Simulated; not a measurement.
# C2H7NO, SMILES COCN: energies of removing a hydrogen

Program: the Python package of the program (0.2.0).

Notebook, run cell by cell (the value of a cell's last expression is shown):

In [1]:
```python
import dft as az
```

In [2]:
```python
def single_point(molecule, charge=0, unpaired=0):
    calc = (
        molecule.calculation()
        .basis(gaussian="def2-TZVP")
        .functional("PBE0", dispersion="d4")
    )
    if charge:
        calc = calc.charge(charge)
    if unpaired:
        calc = calc.spin("collinear", total=unpaired)
    report = calc.run(threads=1).report
    if report["published_state_doubts"]:
        print("  doubts:", report["published_state_doubts"])
    return report["free_energy_ev"]
```

In [3]:
```python
GEOMETRY = """
C    -0.46680    1.34870    0.05270
O    -0.79680    0.04640    0.40740
C     0.34440   -0.73530    0.50670
N     0.59530   -1.51940   -0.68240
H     0.01250    1.42580   -0.93570
H    -1.46520    1.94150   -0.06130
H     0.10470    1.88850    0.82150
H     0.29000   -1.38850    1.37090
H     1.27570   -0.11380    0.74600
H    -0.34200   -2.05810   -0.75510
H     0.51360   -0.89260   -1.45030
"""
```

In [4]:
```python
def without(molecule, index):
    rest = az.Crystal.molecule()
    for i, site in enumerate(molecule.cartesian_sites):
        if i != index:
            rest = rest.atom(site.symbol, site.position_ang)
    return rest
```

In [5]:
```python
c2h7no = az.Crystal.molecule()
for line in GEOMETRY.strip().splitlines():
    symbol, *xyz = line.split()
    c2h7no = c2h7no.atom(symbol, [float(v) for v in xyz])
```

In [6]:
```python
whole = single_point(c2h7no, 0)
hydrogen = single_point(az.Crystal.molecule().atom("H", (0, 0, 0)), 0, 1)
print(f"E(molecule) = {whole:.5f} eV, E(H) = {hydrogen:.5f} eV")
for index in [6, 8, 10]:
    radical = single_point(without(c2h7no, index), 0, 1)
    print(f"H{index}: homolysis {96.485332 * (radical + hydrogen - whole):.1f} kJ/mol")
```
```text
E(molecule) = -5720.16217 eV, E(H) = -13.63389 eV
H6: homolysis 443.6 kJ/mol
H8: homolysis 433.8 kJ/mol
H10: homolysis 441.8 kJ/mol
```

Total energies depend on the basis set; only differences at equal settings carry meaning. The geometry is a force-field or estimated start, not a minimum of this method, and the basis set is short of its limit. All parts are taken at fixed geometry, without zero-point energy. It ran for 22 s on 1 thread of Intel(R) Xeon(R) Platinum 8488C (Sapphire Rapids), with other jobs on the host, peak memory 0.39 GiB.

(Lines on the test bed's own set-up are left out of the output.)
